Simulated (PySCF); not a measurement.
# RbNa (SMILES [Na][Rb]): wB97M-V/def2-TZVP (core potential)

Aim: the vertical ionisation energy of RbNa at wB97M-V/def2-TZVP (core potential), from 2 runs. Input form: a Python script.

Program for the calculation: PySCF 2.14.0.

4 further runs of the same task are left out: 4 set aside as unsound or not needed.

## (1) The structure to begin with

RbNa has 2 atoms, charge 0, and is taken as a singlet. SMILES: `[Na][Rb]`. The coordinates come from a PBE0-D4/def2-TZVP relaxation.

Bond lengths: Na1–Rb2 3.700 Å.

## (2) The energy at wB97M-V/def2-TZVP (core potential)

Contents of run.py:

```python
from pyscf import gto, dft

mol = gto.M(
    atom='''
Na     0.000000     0.000000    -0.398770
Rb     0.000000     0.000000     6.593443
''',
    unit='bohr',
    max_memory=1860,
    ecp={'Rb': 'def2-svp'},
    verbose=3,
    basis='def2-tzvp',
    spin=0,
)

mf = dft.RKS(mol)
mf.xc = 'wb97m-v'
mf.conv_tol = 1e-10
mf.grids.level = 5
mf.nlcgrids.level = 1
mf.kernel()
if not mf.converged:
    mf = mf.newton().run(mf.mo_coeff, mf.mo_occ)

e_tot = mf.e_tot
print('E(%s) = %.9f' % ('WB97M-V', e_tot))
```

The run is started by

```
$ OMP_NUM_THREADS=1 python run.py
```

What it wrote:

```text
converged SCF energy = -186.303240809761
E(WB97M-V) = -186.303240810
```

It took 17 s on 1 thread of Arm Neoverse V1, shared host; peak memory 0.34 GiB.

## (3) The doublet cation at the same level

Contents of run.py:

```python
from pyscf import gto, dft

molecule = gto.Mole()
molecule.atom = [
    ('Na', (0.000000, 0.000000, -0.211020)),
    ('Rb', (-0.000000, -0.000000, 3.489100)),
]
molecule.ecp = {'Rb': 'def2-svp'}
molecule.spin = 1
molecule.basis = 'def2-tzvp'
molecule.max_memory = 1860
molecule.charge = 1
molecule.verbose = 3
molecule.build()

myscf = dft.UKS(molecule, xc='wb97m-v')
myscf.conv_tol = 1e-10
myscf.nlcgrids.level = 1
myscf.grids.level = 5
myscf.kernel()
if not myscf.converged:
    myscf = myscf.newton().run(myscf.mo_coeff, myscf.mo_occ)

energy = myscf.e_tot
print('E(%s) = %.9f' % ('WB97M-V', energy))
```

The run is started by

```
$ OMP_NUM_THREADS=1 python run.py
```

What it wrote:

```text
converged SCF energy = -186.140631734947  <S^2> = 0.75006412  2S+1 = 2.0000641
E(WB97M-V) = -186.140631735
```

It took 25 s on 1 thread of Arm Neoverse V1, shared host; peak memory 0.35 GiB.

## (4) Results

Level: wB97M-V/def2-TZVP (core potential).

| quantity | value |
| --- | --- |
| singlet RbNa: total energy | -186.30324 Eh |
| singlet RbNa: dipole moment | 4.21 D |
| singlet RbNa: HOMO energy | -4.24 eV |
| singlet RbNa: LUMO energy | -0.40 eV |
| singlet RbNa: HOMO–LUMO gap | 3.84 eV |
| doublet cation: total energy | -186.14063 Eh |
| doublet cation: HOMO energy (highest over α and β) | -8.85 eV |
| doublet cation: LUMO energy (lowest over α and β) | -4.11 eV |
| doublet cation: ⟨S²⟩ | 0.750 |
| vertical ionisation energy (to the doublet cation) | 4.425 eV |

In words: Removing an electron at fixed nuclei costs 4.42 eV (102 kcal/mol). The negative HOMO energy of the first species, 4.24 eV, lies 0.18 eV below that difference.
